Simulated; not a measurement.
# Ga2C3: one candidate structure

Aim: relax Ga2C3 from this start, corundum type (R-3c, No. 167), and see where it ends.

Program: an electronic-structure code. Level of theory: DFT PBE, scalar-relativistic, plane waves, PAW. These are calculated values, not measurements.

1 further run of the same task is left out (set aside as unsound or not needed).

## (1) The structure to begin with

Symmetry: R-3c, No. 167, trigonal system. The conventional cell has a = 5.307 Å, b = 5.307 Å, c = 14.490 Å, α = 90.00°, β = 90.00°, γ = 120.00°. Ga (site symmetry 3) has 6 C at 2.07 to 2.20 Å as nearest neighbours. C (site symmetry 2) is surrounded by 4 Ga at 2.07 to 2.20 Å.

Structure file:

```xyz
10
Lattice="2.6535 1.5320 4.8298 -2.6535 1.5320 4.8298 0.0000 -3.0640 4.8298" Properties=species:S:1:pos:R:3 pbc="T T T"
Ga    0.0000    0.0000   12.3477
Ga    0.0000    0.0000    9.3866
Ga    0.0000    0.0000    2.1418
Ga    0.0000    0.0000    5.1029
C    -1.0282   -1.5320    6.0373
C     1.8409   -0.1245    6.0373
C    -0.8126    1.6565    6.0373
C     1.0282    1.5320    8.4522
C    -1.8409    0.1245    8.4522
C     0.8126   -1.6565    8.4522
```

## (2) Quick check of gap, pressure and forces

input.yaml reads:

```yaml
crystal:
  lattice:
    - [2.6535372842, 1.5320204653, 4.8298363404]
    - [-2.6535372842, 1.5320204653, 4.8298363404]
    - [0.0, -3.0640409307, 4.8298363404]
  atoms:
    - { symbol: Ga, position: [0.85218, 0.85218, 0.85218] }
    - { symbol: Ga, position: [0.64782, 0.64782, 0.64782] }
    - { symbol: Ga, position: [0.14782, 0.14782, 0.14782] }
    - { symbol: Ga, position: [0.35218, 0.35218, 0.35218] }
    - { symbol: C, position: [0.05625, 0.44375, 0.75] }
    - { symbol: C, position: [0.75, 0.05625, 0.44375] }
    - { symbol: C, position: [0.44375, 0.75, 0.05625] }
    - { symbol: C, position: [0.94375, 0.55625, 0.25] }
    - { symbol: C, position: [0.25, 0.94375, 0.55625] }
    - { symbol: C, position: [0.55625, 0.25, 0.94375] }
basis:
  ecutwfc: 420
kpoints:
  mp_grid: { grid: [6, 6, 6] }
hamiltonian:
  xc: pbe
scf:
  occupations: { method: gaussian, width: 0.1 }
  lower_state_search: "off"
output:
  forces: true
  stress: true
  eigenvalues: true
```

Run with:

```console
> dft run input.yaml --threads 1 --pin off --max-ram 2560MiB --backend cpu --events-out ev --progress --plain --runs-dir out
```

Output, cut to the lines that bear on the results:

```text
Warning: RAYON_NUM_THREADS=1 ignored (pool sized by the plan → 1); use --threads N
[...]
Pseudopotentials: kind: paw
Pseudopotential: Ga, paw, valence charge 13, recommended cutoff 420 eV (normal), Ga.paw
Pseudopotential: C, paw, valence charge 4, recommended cutoff 420 eV (normal), C.paw
Functional definition: PBE
[...]
Crystal: 10 atoms, lattice volume = 117.808 Å³
Basis set: ecut = 420 eV, 2285 PW (Γ), exchange–correlation on 80×80×80 points (8 copies of the dense FFT grid, shifted against one another)
Bands: 48, of which v1, the nominal top of the filled ones, is band 38 counted from 1 (37 counted from 0)
Symmetry: 12 space group operations
Space group: R-3c (ITA 167), of the structure as read, at distance tolerance 4.9e-5 Å
[...]
Entropy (-TS):   -0.032648 eV (-3.265 meV/atom)
Fermi energy:    8.630442 eV
[...]
--- Forces (eV/Å), atoms counted from 1 ---
  atom   1  Ga     0.00000000    -0.00000000     0.40579938
  atom   2  Ga    -0.00000000     0.00000000    -0.40579938
  atom   3  Ga     0.00000000     0.00000000    -0.40579938
  atom   4  Ga     0.00000000    -0.00000000     0.40579938
  atom   5  C     -0.02979257     0.00000000     0.00000000
  atom   6  C      0.01489628    -0.02580112    -0.00000000
  atom   7  C      0.01489628     0.02580112     0.00000000
  atom   8  C      0.02979257     0.00000000     0.00000000
[...]
--- Stress (GPa, compression-positive) ---
        2.286740       0.000000      -0.000000
        0.000000       2.286740       0.000000
        0.000000       0.000000      -2.759161
  P = ⅓ Tr σ = 0.6048 GPa (6.048 kbar)
--- Band table (eV; the first three rows and the last of 32) ---
[...]
```

Wall time 13 s (1 thread of Arm Neoverse V1, shared host); peak memory 0.43 GiB.

From the probe: pressure 0.6 GPa, largest force 0.41 eV/Å, gap on this mesh none (metal). Stress or forces are large, so a loose relaxation on a coarse mesh comes first.

(Part 1 of 3 ends here.)
